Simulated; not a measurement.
**B: a trial structure relaxed**

Where does this trial cell of B go when cell and atoms are let free?

Method: DFT PBE, scalar-relativistic, plane waves, PAW.

## 1. The starting structure

The structure is tetragonal, space group I4_1/amd (No. 141). The conventional cell has a = 3.098 Å, b = 3.098 Å, c = 5.096 Å, α = 90.00°, β = 90.00°, γ = 90.00°. Around B (site symmetry 2/m) lie 6 B at 1.55 to 1.68 Å.

Coordinates:

```
B
1.0
    -1.54881    1.54881    2.54793
     1.54881   -1.54881    2.54793
     1.54881    1.54881   -2.54793
B
4
Direct
  0.87500 0.62500 0.25000
  0.37500 0.62500 0.25000
  0.37500 0.62500 0.75000
  0.37500 0.12500 0.75000
```

The dimensions are guesses.

## 2. Probe: one point on a coarse mesh

input.yaml reads:

```yaml
crystal:
  lattice:
    - [-1.54881481, 1.54881481, 2.54792963]
    - [1.54881481, -1.54881481, 2.54792963]
    - [1.54881481, 1.54881481, -2.54792963]
  atoms:
    - { symbol: B, position: [0.875, 0.625, 0.25] }
    - { symbol: B, position: [0.375, 0.625, 0.25] }
    - { symbol: B, position: [0.375, 0.625, 0.75] }
    - { symbol: B, position: [0.375, 0.125, 0.75] }
basis:
  ecutwfc: 420
kpoints:
  mp_grid: { grid: [8, 8, 8] }
hamiltonian:
  xc: pbe
scf:
  occupations: { method: gaussian, width: 0.1 }
  lower_state_search: "off"
output:
  forces: true
  stress: true
  eigenvalues: true
```

Run with:

```bash
> dft run input.yaml --threads 1 --pin off --max-ram 2560MiB --backend cpu --events-out ev --progress --plain --runs-dir out
```

Log, shortened:

```text
[...]
SCF converged after 6 iterations
Free energy (F): -619.370049 eV
[...]
E sigma→0 (E₀):  -619.368718 eV
Entropy (-TS):   -0.002663 eV (-0.666 meV/atom)
Fermi energy:    11.336257 eV
[...]
--- Forces (eV/Å), atoms counted from 1 ---
  atom   1  B     -0.00000000     0.00000000     0.00000000
  atom   2  B      0.00000000    -0.00000000     0.00000000
  atom   3  B     -0.00000000     0.00000000     0.00000000
  atom   4  B      0.00000000     0.00000000     0.00000000
[...]
--- Stress (GPa, compression-positive) ---
       82.774049       0.000000      -0.000000
        0.000000      82.774049      -0.000000
        0.000000       0.000000      61.008062
  P = ⅓ Tr σ = 75.5187 GPa (755.187 kbar)
--- Band table (eV; the first three rows and the last of 59) ---
  k-point 0: bands = ["-6.0640", "0.6363", "6.9005", "7.8049", "7.8049", "10.6530", "14.6958", "15.6284", "16.5664", "16.5664"]
[...]
```

It took 0.91 s on 1 thread of Arm Neoverse V2, shared host; peak memory 0.26 GiB.

From the probe: pressure 75.5 GPa, largest force 0.00 eV/Å, gap on this mesh none (metal). A cheap, loose relaxation comes first.

## 3. A loose first relaxation

Changes to input.yaml since step 2:

```diff
@@ -23 +23,6 @@
   eigenvalues: true
+relax:
+  adjacent_minimum: "off"
+  f_tol: 0.04
+  max_steps: 70
+  cell: { stress_tol: 0.4 }
```

Run with:

```bash
> dft run input.yaml --threads 1 --pin off --max-ram 2560MiB --backend cpu --events-out ev --progress --plain --runs-dir out
```

Log:

```text
Warning: RAYON_NUM_THREADS=1 ignored (pool sized by the plan → 1); use --threads N
Engine: dft, aarch64-unknown-linux-gnu
Pseudopotentials: kind: paw
Pseudopotential: B, paw, valence charge 3, recommended cutoff 420 eV (normal), B.paw
Functional definition: PBE
  parameter kappa = 0.804
  parameter beta = 0.06672455060314922
  exchange = pbe_x(kappa = kappa, mu = beta*pi^2/3)
  correlation = pbe_c(beta = beta)
Crystal: 4 atoms, lattice volume = 24.448 Å³
Basis set: ecut = 420 eV, 485 PW (Γ), exchange–correlation on 48×48×48 points (8 copies of the dense FFT grid, shifted against one another)
Bands: 10, of which v1, the nominal top of the filled ones, is band 6 counted from 1 (5 counted from 0)
Symmetry: 16 space group operations
Space group: I41/amd (ITA 141), of the structure as read, at distance tolerance 2.9e-5 Å
k-points: 59 of 512
Non-local potential: B, projectors of the file, l = 0: 2, l = 1: 2, l = 2: 1
PAW form: soft (Blöchl's): semilocal exchange-correlation on the pseudo side does not see the compensation charge
PAW one-centre angular grid: B, 110 points (default); XC on 64 Gauss nodes
Initial density: superposition of atomic densities (neutral atoms: chi_scale 0, normalization atom), corrected by the library's trained network
Initial wavefunctions: pseudopotential atomic-orbital guess
Functional: x = pbe(κ = 0.804, μ = 0.2195149727645171), c = pbe(β = 0.06672455060314922)
SCF iter   1: F=—  HF=-619.372302 eV  |F-HF|=—  |Δ(HF+E_count)|=         —  Δρ=5.70e-3  dr2=7.24e-3  ethr=1.77e-3  ⟨swp⟩=5.8  Hψ=3946  notcnv=0
preconditioner: auto → none  [insulator: Δε(μ)=0.172 eV  Ē_g=13.236 eV  σ=0.100 eV  W_gap=0.74  n_scr=8 (ndim 8)  ℏωp=26.0 eV  f_vac=0.000  D(μ)=0.55/eV (n_scr^D=0)  ε∞_Penn≈4.9]
SCF iter   2: F=—  HF=-619.370089 eV  |F-HF|=—  |Δ(HF+E_count)|=   2.21e-3  Δρ=2.04e-3  dr2=6.63e-4  ethr=6.04e-5  ⟨swp⟩=2.3  Hψ=1408  notcnv=0
SCF iter   3: F=—  HF=-619.370029 eV  |F-HF|=—  |Δ(HF+E_count)|=   6.06e-5  Δρ=3.77e-4  dr2=1.09e-5  ethr=5.53e-6  ⟨swp⟩=2.2  Hψ=929  notcnv=0
SCF iter   4: F=—  HF=-619.370049 eV  |F-HF|=—  |Δ(HF+E_count)|=   2.07e-5  Δρ=2.94e-5  dr2=1.27e-7  ethr=9.04e-8  ⟨swp⟩=2.1  Hψ=931  notcnv=0
iter 5 did not close the SCF: its close was put off for the readings that it lacked (scf_convergence_deferred on its scf_iter line)
SCF iter   5: F=-619.370049 eV  HF=-619.370049 eV  |F-HF|=1.90e-9  |Δ(HF+E_count)|=   1.58e-8  Δρ=2.42e-6  dr2=7.06e-10  ethr=1.06e-9  ⟨swp⟩=2.5  Hψ=913  notcnv=0
SCF iter   6: F=-619.370049 eV  HF=-619.370049 eV  |F-HF|=9.09e-12  |Δ(HF+E_count)|=   2.15e-9  Δρ=2.01e-7  dr2=4.93e-12  ethr=5.88e-12  ⟨swp⟩=2.1  Hψ=2528  notcnv=0
SCF 1 converged in 6 iterations: F = -619.370049 eV  dr2 = 4.93e-12
relax step   1: F+E_penalty+E_count = -619.37004949 eV  Δ(F+E_penalty+E_count) = +0.000e0 eV  max|allowed force component| = 2.958e-30 eV/Å  Δτ_max = 0.0000 Å  P = +75.519 GPa  Ω = 24.448 Å³  (6 SCF iters, dr2 threshold 1.00e-7 eV, accepted)
Crystal: 4 atoms, lattice volume = 27.019 Å³
Basis set: ecut = 420 eV, 541 PW (Γ), exchange–correlation on 48×48×48 points (8 copies of the dense FFT grid, shifted against one another)
Initial density: handed on by an earlier stage of this run
Initial wavefunctions: those handed on with the density
iter 1 solved again at ethr=1.14e-3 eV; its pass at ethr=3.10e-3 eV (dr2=1.36e-1 eV) is discarded
SCF iter   1: F=—  HF=-620.340117 eV  |F-HF|=—  |Δ(HF+E_count)|=         —  Δρ=1.90e-2  dr2=1.35e-1  ethr=1.14e-3  ⟨swp⟩=1.0  Hψ=4972  notcnv=0
preconditioner: auto → none  [metal: Δε(μ)=0.027 eV  Ē_g=12.358 eV  σ=0.100 eV  W_gap=0.15  n_scr=8 (ndim 8)  ℏωp=24.7 eV  f_vac=0.000  D(μ)=0.75/eV (n_scr^D=0)]
SCF iter   2: F=—  HF=-620.291085 eV  |F-HF|=—  |Δ(HF+E_count)|=   4.90e-2  Δρ=6.04e-3  dr2=1.25e-2  ethr=1.13e-3  ⟨swp⟩=2.9  Hψ=1178  notcnv=0
SCF iter   3: F=—  HF=-620.287391 eV  |F-HF|=—  |Δ(HF+E_count)|=   3.69e-3  Δρ=9.00e-4  dr2=1.11e-4  ethr=1.04e-4  ⟨swp⟩=2.5  Hψ=974  notcnv=0
SCF iter   4: F=—  HF=-620.287461 eV  |F-HF|=—  |Δ(HF+E_count)|=   6.99e-5  Δρ=4.33e-5  dr2=4.37e-7  ethr=9.21e-7  ⟨swp⟩=2.3  Hψ=824  notcnv=0
SCF iter   5: F=-620.287462 eV  HF=-620.287462 eV  |F-HF|=6.48e-9  |Δ(HF+E_count)|=   5.17e-7  Δρ=6.50e-6  dr2=4.71e-9  ethr=3.33e-9  ⟨swp⟩=6.6  Hψ=3604  notcnv=0
SCF 2 converged in 5 iterations: F = -620.287462 eV  dr2 = 4.71e-9
relax step   2: F+E_penalty+E_count = -620.28746156 eV  Δ(F+E_penalty+E_count) = -9.174e-1 eV  max|allowed force component| = 2.835e-30 eV/Å  Δτ_max = 0.0000 Å  P = +36.969 GPa  Ω = 27.019 Å³  energy of the carried Pulay correction = -7.015e-3 eV  (5 SCF iters, dr2 threshold 4.00e-7 eV, accepted)
Crystal: 4 atoms, lattice volume = 30.021 Å³
Basis set: ecut = 420 eV, 565 PW (Γ), exchange–correlation on 48×48×48 points (8 copies of the dense FFT grid, shifted against one another)
iter 1 solved again at ethr=1.09e-3 eV; its pass at ethr=3.10e-3 eV (dr2=1.31e-1 eV) is discarded
SCF iter   1: F=—  HF=-620.748286 eV  |F-HF|=—  |Δ(HF+E_count)|=         —  Δρ=1.73e-2  dr2=1.29e-1  ethr=1.09e-3  ⟨swp⟩=1.0  Hψ=4999  notcnv=0
preconditioner: auto → none  [metal: Δε(μ)=0.052 eV  Ē_g=11.495 eV  σ=0.100 eV  W_gap=0.28  n_scr=8 (ndim 8)  ℏωp=23.5 eV  f_vac=0.000  D(μ)=0.73/eV (n_scr^D=0)]
SCF iter   2: F=—  HF=-620.702819 eV  |F-HF|=—  |Δ(HF+E_count)|=   4.55e-2  Δρ=5.58e-3  dr2=1.21e-2  ethr=1.08e-3  ⟨swp⟩=3.0  Hψ=1179  notcnv=0
SCF iter   3: F=—  HF=-620.699497 eV  |F-HF|=—  |Δ(HF+E_count)|=   3.32e-3  Δρ=8.42e-4  dr2=1.18e-4  ethr=1.01e-4  ⟨swp⟩=2.6  Hψ=1014  notcnv=0
SCF iter   4: F=—  HF=-620.699580 eV  |F-HF|=—  |Δ(HF+E_count)|=   8.27e-5  Δρ=5.19e-5  dr2=6.26e-7  ethr=9.84e-7  ⟨swp⟩=2.3  Hψ=834  notcnv=0
SCF iter   5: F=-620.699581 eV  HF=-620.699581 eV  |F-HF|=5.01e-9  |Δ(HF+E_count)|=   9.27e-7  Δρ=6.54e-6  dr2=5.93e-9  ethr=3.33e-9  ⟨swp⟩=6.4  Hψ=3500  notcnv=0
SCF 3 converged in 5 iterations: F = -620.699581 eV  dr2 = 5.93e-9
relax step   3: F+E_penalty+E_count = -620.69958096 eV  Δ(F+E_penalty+E_count) = -4.121e-1 eV  max|allowed force component| = 2.564e-30 eV/Å  Δτ_max = 0.0000 Å  P = +7.148 GPa  Ω = 30.021 Å³  energy of the carried Pulay correction = -1.433e-2 eV  (5 SCF iters, dr2 threshold 4.00e-7 eV, accepted)
Crystal: 4 atoms, lattice volume = 30.876 Å³
Basis set: ecut = 420 eV, 569 PW (Γ), exchange–correlation on 48×48×48 points (8 copies of the dense FFT grid, shifted against one another)
iter 1 solved again at ethr=8.00e-5 eV; its pass at ethr=3.10e-3 eV (dr2=9.60e-3 eV) is discarded
SCF iter   1: F=—  HF=-620.734854 eV  |F-HF|=—  |Δ(HF+E_count)|=         —  Δρ=5.18e-3  dr2=9.59e-3  ethr=8.00e-5  ⟨swp⟩=1.1  Hψ=4792  notcnv=0
preconditioner: auto → none  [metal: Δε(μ)=0.085 eV  Ē_g=11.286 eV  σ=0.100 eV  W_gap=0.42  n_scr=8 (ndim 8)  ℏωp=23.1 eV  f_vac=0.000  D(μ)=0.42/eV (n_scr^D=0)]
SCF iter   2: F=—  HF=-620.731548 eV  |F-HF|=—  |Δ(HF+E_count)|=   3.31e-3  Δρ=1.88e-3  dr2=1.03e-3  ethr=7.99e-5  ⟨swp⟩=2.0  Hψ=943  notcnv=0
SCF iter   3: F=—  HF=-620.731251 eV  |F-HF|=—  |Δ(HF+E_count)|=   2.97e-4  Δρ=2.42e-4  dr2=9.82e-6  ethr=8.59e-6  ⟨swp⟩=2.2  Hψ=947  notcnv=0
SCF iter   4: F=—  HF=-620.731265 eV  |F-HF|=—  |Δ(HF+E_count)|=   1.43e-5  Δρ=1.93e-5  dr2=6.59e-8  ethr=3.33e-9  ⟨swp⟩=7.0  Hψ=3577  notcnv=0
SCF iter   5: F=-620.731266 eV  HF=-620.731266 eV  |F-HF|=4.55e-10  |Δ(HF+E_count)|=   8.38e-8  Δρ=9.40e-7  dr2=1.46e-10  ethr=5.49e-10  ⟨swp⟩=2.0  Hψ=1970  notcnv=0
SCF 4 converged in 5 iterations: F = -620.731266 eV  dr2 = 1.46e-10
relax step   4: F+E_penalty+E_count = -620.73126552 eV  Δ(F+E_penalty+E_count) = -3.168e-2 eV  max|allowed force component| = 4.832e-30 eV/Å  Δτ_max = 0.0000 Å  P = +0.501 GPa  Ω = 30.876 Å³  energy of the carried Pulay correction = -1.617e-2 eV  (5 SCF iters, dr2 threshold 4.00e-7 eV, accepted)
Crystal: 4 atoms, lattice volume = 30.941 Å³
Basis set: ecut = 420 eV, 601 PW (Γ), exchange–correlation on 48×48×48 points (8 copies of the dense FFT grid, shifted against one another)
iter 1 solved again at ethr=4.19e-5 eV; its pass at ethr=3.10e-3 eV (dr2=5.03e-3 eV) is discarded
SCF iter   1: F=—  HF=-620.744366 eV  |F-HF|=—  |Δ(HF+E_count)|=         —  Δρ=5.32e-3  dr2=5.00e-3  ethr=4.19e-5  ⟨swp⟩=1.4  Hψ=4915  notcnv=0
preconditioner: auto → none  [insulator: Δε(μ)=0.293 eV  Ē_g=11.279 eV  σ=0.100 eV  W_gap=0.75  n_scr=8 (ndim 8)  ℏωp=23.1 eV  f_vac=0.000  D(μ)=0.39/eV (n_scr^D=0)  ε∞_Penn≈5.2]
SCF iter   2: F=—  HF=-620.743132 eV  |F-HF|=—  |Δ(HF+E_count)|=   1.23e-3  Δρ=2.29e-3  dr2=9.01e-4  ethr=4.16e-5  ⟨swp⟩=1.0  Hψ=590  notcnv=0
SCF iter   3: F=—  HF=-620.742876 eV  |F-HF|=—  |Δ(HF+E_count)|=   2.55e-4  Δρ=6.45e-5  dr2=4.52e-7  ethr=7.51e-6  ⟨swp⟩=1.2  Hψ=651  notcnv=0
SCF iter   4: F=—  HF=-620.742889 eV  |F-HF|=—  |Δ(HF+E_count)|=   1.27e-5  Δρ=2.04e-5  dr2=3.69e-8  ethr=3.33e-9  ⟨swp⟩=6.4  Hψ=3422  notcnv=0
SCF iter   5: F=-620.742889 eV  HF=-620.742889 eV  |F-HF|=1.93e-12  |Δ(HF+E_count)|=   5.05e-8  Δρ=1.10e-6  dr2=2.39e-10  ethr=3.08e-10  ⟨swp⟩=1.3  Hψ=1795  notcnv=0
SCF 5 converged in 5 iterations: F = -620.742889 eV  dr2 = 2.39e-10
relax step   5: F+E_penalty+E_count = -620.74288886 eV  Δ(F+E_penalty+E_count) = -1.162e-2 eV  max|allowed force component| = 1.997e-30 eV/Å  Δτ_max = 0.0000 Å  P = -0.346 GPa  Ω = 30.941 Å³  energy of the carried Pulay correction = -1.603e-2 eV  (5 SCF iters, dr2 threshold 4.00e-7 eV, accepted)
Crystal: 4 atoms, lattice volume = 30.896 Å³
iter 1 solved again at ethr=3.00e-7 eV; its pass at ethr=3.10e-3 eV (dr2=3.60e-5 eV) is discarded
SCF iter   1: F=—  HF=-620.743093 eV  |F-HF|=—  |Δ(HF+E_count)|=         —  Δρ=4.25e-4  dr2=3.93e-5  ethr=3.00e-7  ⟨swp⟩=2.4  Hψ=4714  notcnv=0
preconditioner: auto → none  [insulator: Δε(μ)=0.296 eV  Ē_g=11.292 eV  σ=0.100 eV  W_gap=0.74  n_scr=8 (ndim 8)  ℏωp=23.1 eV  f_vac=0.000  D(μ)=0.39/eV (n_scr^D=0)  ε∞_Penn≈5.2]
SCF iter   2: F=—  HF=-620.743094 eV  |F-HF|=—  |Δ(HF+E_count)|=   9.44e-7  Δρ=1.79e-4  dr2=5.95e-6  ethr=3.00e-7  ⟨swp⟩=1.6  Hψ=761  notcnv=0
SCF iter   3: F=-620.743092 eV  HF=-620.743092 eV  |F-HF|=7.75e-9  |Δ(HF+E_count)|=   1.59e-6  Δρ=1.25e-5  dr2=2.02e-8  ethr=3.33e-9  ⟨swp⟩=3.5  Hψ=2931  notcnv=0
SCF 6 converged in 3 iterations: F = -620.743092 eV  dr2 = 2.02e-8
relax step   6: F+E_penalty+E_count = -620.74309220 eV  Δ(F+E_penalty+E_count) = -2.033e-4 eV  max|allowed force component| = 2.169e-30 eV/Å  Δτ_max = 0.0000 Å  P = -0.069 GPa  Ω = 30.896 Å³  energy of the carried Pulay correction = -1.590e-2 eV  (3 SCF iters, dr2 threshold 4.00e-7 eV, accepted)
Initial wavefunctions: pseudopotential atomic-orbital guess (no wavefunctions were taken with the density)
iter 1 solved again at ethr=7.97e-7 eV; its pass at ethr=3.10e-3 eV (dr2=9.56e-5 eV) is discarded
SCF iter   1: F=—  HF=-620.793778 eV  |F-HF|=—  |Δ(HF+E_count)|=         —  Δρ=1.53e-3  dr2=8.52e-5  ethr=7.97e-7  ⟨swp⟩=3.1  Hψ=5205  notcnv=0
preconditioner: auto → none  [insulator: Δε(μ)=0.299 eV  Ē_g=11.292 eV  σ=0.100 eV  W_gap=0.74  n_scr=8 (ndim 8)  ℏωp=23.1 eV  f_vac=0.000  D(μ)=0.39/eV (n_scr^D=0)  ε∞_Penn≈5.2]
SCF iter   2: F=—  HF=-620.794099 eV  |F-HF|=—  |Δ(HF+E_count)|=   3.21e-4  Δρ=7.83e-4  dr2=2.17e-5  ethr=7.10e-7  ⟨swp⟩=2.0  Hψ=942  notcnv=0
SCF iter   3: F=—  HF=-620.794214 eV  |F-HF|=—  |Δ(HF+E_count)|=   1.14e-4  Δρ=2.35e-5  dr2=3.83e-8  ethr=1.81e-7  ⟨swp⟩=2.0  Hψ=943  notcnv=0
SCF iter   4: F=—  HF=-620.794216 eV  |F-HF|=—  |Δ(HF+E_count)|=   2.01e-6  Δρ=3.33e-6  dr2=1.06e-9  ethr=2.13e-11  ⟨swp⟩=6.1  Hψ=3084  notcnv=0
SCF iter   5: F=-620.794216 eV  HF=-620.794216 eV  |F-HF|=1.61e-11  |Δ(HF+E_count)|=   1.97e-9  Δρ=1.97e-7  dr2=3.36e-12  ethr=8.80e-12  ⟨swp⟩=2.3  Hψ=2090  notcnv=0
SCF 7 converged in 5 iterations: F = -620.794216 eV  dr2 = 3.36e-12
relax step   7: F+E_penalty+E_count = -620.79421554 eV  Δ(F+E_penalty+E_count) = -5.112e-2 eV  max|allowed force component| = 3.550e-30 eV/Å  Δτ_max = 0.0000 Å  P = +1.420 GPa  Ω = 30.896 Å³  stress off target by 1.79e0 GPa  SCF on the basis re-selected at this cell (its energy is not comparable with the rows above)  (5 SCF iters)
basis re-selected at this cell: Δ(F+E_penalty+E_count) = -5.112e-2 eV, ΔP = +1.489 GPa vs the last step (what re-selecting the basis moved, of the pressure what is left beyond the Pulay correction that the steps carried, after the strain that the cell walked since its last selection, with what the two solves' SCF thresholds leave and, on support functions, any second-order correction that the steps lacked; it is no measure of the basis error at this ecutwfc). This SCF's stress stands 1.79e0 GPa from its target on what of the cell is left free (relax.cell.stress_tol is 4.00e-1 GPa) and its largest allowed force component is 3.55e-30 eV/Å (relax.f_tol is 4.00e-2 eV/Å): not within both, so this SCF does not close the relaxation
Crystal: 4 atoms, lattice volume = 31.101 Å³
Basis set: ecut = 420 eV, 609 PW (Γ), exchange–correlation on 48×48×48 points (8 copies of the dense FFT grid, shifted against one another)
iter 1 solved again at ethr=3.81e-6 eV; its pass at ethr=3.10e-3 eV (dr2=4.58e-4 eV) is discarded
SCF iter   1: F=—  HF=-620.795220 eV  |F-HF|=—  |Δ(HF+E_count)|=         —  Δρ=1.09e-3  dr2=4.59e-4  ethr=3.81e-6  ⟨swp⟩=2.3  Hψ=4485  notcnv=0
preconditioner: auto → none  [insulator: Δε(μ)=0.267 eV  Ē_g=11.239 eV  σ=0.100 eV  W_gap=0.71  n_scr=8 (ndim 8)  ℏωp=23.1 eV  f_vac=0.000  D(μ)=0.39/eV (n_scr^D=0)  ε∞_Penn≈5.2]
SCF iter   2: F=—  HF=-620.795055 eV  |F-HF|=—  |Δ(HF+E_count)|=   1.65e-4  Δρ=3.82e-4  dr2=4.60e-5  ethr=3.81e-6  ⟨swp⟩=2.0  Hψ=941  notcnv=0
SCF iter   3: F=—  HF=-620.795052 eV  |F-HF|=—  |Δ(HF+E_count)|=   2.84e-6  Δρ=5.23e-5  dr2=4.36e-7  ethr=3.83e-7  ⟨swp⟩=2.5  Hψ=950  notcnv=0
SCF iter   4: F=-620.795052 eV  HF=-620.795052 eV  |F-HF|=3.47e-9  |Δ(HF+E_count)|=   1.54e-7  Δρ=3.60e-6  dr2=2.63e-9  ethr=3.33e-9  ⟨swp⟩=5.2  Hψ=3122  notcnv=0
SCF 8 converged in 4 iterations: F = -620.795052 eV  dr2 = 2.63e-9
relax step   8: F+E_penalty+E_count = -620.79505226 eV  Δ(F+E_penalty+E_count) = -8.367e-4 eV  max|allowed force component| = 3.538e-30 eV/Å  Δτ_max = 0.0000 Å  P = +0.058 GPa  Ω = 31.101 Å³  energy of the carried Pulay correction = -4.925e-4 eV  (4 SCF iters, dr2 threshold 4.00e-7 eV, accepted)
iter 1 solved again at ethr=6.35e-8 eV; its pass at ethr=3.10e-3 eV (dr2=7.62e-6 eV) is discarded
SCF iter   1: F=—  HF=-620.795575 eV  |F-HF|=—  |Δ(HF+E_count)|=         —  Δρ=2.89e-5  dr2=2.83e-8  ethr=6.35e-8  ⟨swp⟩=3.3  Hψ=5479  notcnv=0
preconditioner: auto → none  [insulator: Δε(μ)=0.271 eV  Ē_g=11.240 eV  σ=0.100 eV  W_gap=0.72  n_scr=8 (ndim 8)  ℏωp=23.1 eV  f_vac=0.000  D(μ)=0.39/eV (n_scr^D=0)  ε∞_Penn≈5.2]
SCF iter   2: F=—  HF=-620.795589 eV  |F-HF|=—  |Δ(HF+E_count)|=   1.39e-5  Δρ=1.47e-5  dr2=7.52e-9  ethr=2.36e-10  ⟨swp⟩=2.4  Hψ=937  notcnv=0
SCF iter   3: F=-620.795589 eV  HF=-620.795589 eV  |F-HF|=5.68e-12  |Δ(HF+E_count)|=   6.24e-8  Δρ=2.09e-7  dr2=5.15e-12  ethr=2.13e-11  ⟨swp⟩=5.6  Hψ=2644  notcnv=0
SCF 9 converged in 3 iterations: F = -620.795589 eV  dr2 = 5.15e-12
relax step   9: F+E_penalty+E_count = -620.79558858 eV  Δ(F+E_penalty+E_count) = -5.363e-4 eV  max|allowed force component| = 1.997e-30 eV/Å  Δτ_max = 0.0000 Å  P = +0.058 GPa  Ω = 31.101 Å³  stress off target by 1.21e-1 GPa  SCF on the basis re-selected at this cell (its energy is not comparable with the rows above)  (3 SCF iters)
basis re-selected at this cell: Δ(F+E_penalty+E_count) = -5.363e-4 eV, ΔP = -0.001 GPa vs the last step (what re-selecting the basis moved, of the pressure what is left beyond the Pulay correction that the steps carried, after the strain that the cell walked since its last selection, with what the two solves' SCF thresholds leave and, on support functions, any second-order correction that the steps lacked; it is no measure of the basis error at this ecutwfc). This SCF's stress stands 1.21e-1 GPa from its target on what of the cell is left free (relax.cell.stress_tol is 4.00e-1 GPa) and its largest allowed force component is 2.00e-30 eV/Å (relax.f_tol is 4.00e-2 eV/Å): within both
SCF converged after 3 iterations
Free energy (F): -620.795589 eV
Harris-Foulkes:  -620.795589 eV  (|F-HF|=5.68e-12)
Internal energy: -620.793641 eV  (E = F + TS)
E sigma→0 (E₀):  -620.794615 eV
Entropy (-TS):   -0.001947 eV (-0.487 meV/atom)
Fermi energy:    8.236815 eV
--- Per-component energies (eV) ---
  E_band       = 19.670928
  E_kinetic    = 196.113536
  E_local      = -123.250797  (includes V_loc(G=0)·N_el)
  E_nonlocal   = 45.669547
  E_hartree    = 31.674332
  E_xc         = -127.767920
  E_vxc        = -151.561434  (∫ρ·V_xc dr)
  E_paw        = -314.380726  (= ΣΔE_a)
  E_vpaw       = -10.648576  (= ΣTr[D̂ρ^β])
  E_aug_tail   = -0.000011  (compensation charges beyond the density's cutoff)
  E_ewald      = -328.851603
  E_smearing   = -0.001947  (= −TS)
  E_closure    = 0.000000  (closes the sum)
  Σ components = -620.795589   (vs F -620.795589, Δ=0.00e0)
--- Forces (eV/Å), atoms counted from 1 ---
  atom   1  B     -0.00000000     0.00000000    -0.00000000
  atom   2  B     -0.00000000     0.00000000     0.00000000
  atom   3  B     -0.00000000     0.00000000    -0.00000000
  atom   4  B     -0.00000000     0.00000000    -0.00000000
  max |Σ_I F_I| component: 2.22e-29 eV/Å
--- Stress (GPa, compression-positive) ---
        0.121298       0.000000       0.000000
        0.000000       0.121298      -0.000000
        0.000000      -0.000000      -0.070074
  P = ⅓ Tr σ = 0.0575 GPa (0.575 kbar)
--- Band table (eV; the first three rows and the last of 59) ---
  k-point 0: bands = ["-7.1895", "-0.8697", "4.8984", "5.0941", "5.0941", "9.2073", "10.2547", "10.7653", "11.2371", "11.2371"]
  k-point 1: bands = ["-6.9328", "-1.0477", "4.5058", "4.6610", "4.6884", "8.5042", "9.9319", "11.3716", "11.8410", "12.1151"]
  k-point 2: bands = ["-6.1862", "-1.5701", "3.7610", "3.8546", "3.9083", "6.3905", "10.8372", "12.5671", "13.0358", "13.4774"]
  k-point 58: bands = ["-3.8525", "-3.8525", "3.3809", "3.3809", "3.4199", "3.4199", "14.2783", "14.2783", "15.2519", "15.2519"]
--- Relaxed structure (7 steps of the walk, 7 accepted, 2 SCFs on fresh bases) ---
  F+E_penalty+E_count = -620.79558858 eV   max|allowed force component| = 1.997e-30 eV/Å   (the final SCF, on the basis selected at the relaxed cell)
  cell:  # Å, volume = 31.1010 Å³
    - [-1.741947921432589, 1.741947921432589, 2.562382467369633]
    - [1.741947921432589, -1.741947921432589, 2.562382467369633]
    - [1.741947921432589, 1.741947921432589, -2.562382467369633]
  atoms:
    - { symbol: B, position: [0.875, 0.625, 0.24999999999999997] }
    - { symbol: B, position: [0.37500000000000006, 0.625, 0.24999999999999997] }
    - { symbol: B, position: [0.3750000000000001, 0.625, 0.75] }
    - { symbol: B, position: [0.375, 0.12499999999999997, 0.75] }
```

Run time: 8.7 s. Hardware: 1 thread of Arm Neoverse V2, shared host; peak memory 0.29 GiB.

The steps of the relaxation:

| step | energy from step 1 (eV/cell) | largest force component (eV/Å) | pressure (GPa) | volume (Å³) |
| --- | --- | --- | --- | --- |
| 1 | 0.0000 | 0.0000 | 75.52 | 24.45 |
| 2 | -0.9174 | 0.0000 | 36.97 | 27.02 |
| 3 | -1.3295 | 0.0000 | 7.15 | 30.02 |
| 4 | -1.3612 | 0.0000 | 0.50 | 30.88 |
| 5 | -1.3728 | 0.0000 | -0.35 | 30.94 |
| 6 | -1.3730 | 0.0000 | -0.07 | 30.90 |
| 7 | -1.4242 | 0.0000 | 1.42 | 30.90 |
| 8 | -1.4250 | 0.0000 | 0.06 | 31.10 |
| 9 | -1.4255 | 0.0000 | 0.06 | 31.10 |

Step 1 is the start. Steps 7, 9 each repeat the geometry before them on a plane-wave basis chosen anew, so the energy can jump there without any move.

Lengths and angles in the start's conventional setting:

|  | before | after | change |
| --- | --- | --- | --- |
| a (Å) | 3.098 | 3.484 | +12.5 % |
| b (Å) | 3.098 | 3.484 | +12.5 % |
| c (Å) | 5.096 | 5.125 | +0.6 % |
| volume (Å³/atom) | 6.11 | 7.78 | +27.2 % |
| shortest distance (Å) | 1.549 | 1.742 | +12.5 % |
| space group (0.01 Å) | I4_1/amd | I4_1/amd | same |

Forces and stress were held to the start's 16 operations: a distortion of lower symmetry was not tested.

[end of part 1 of 2]
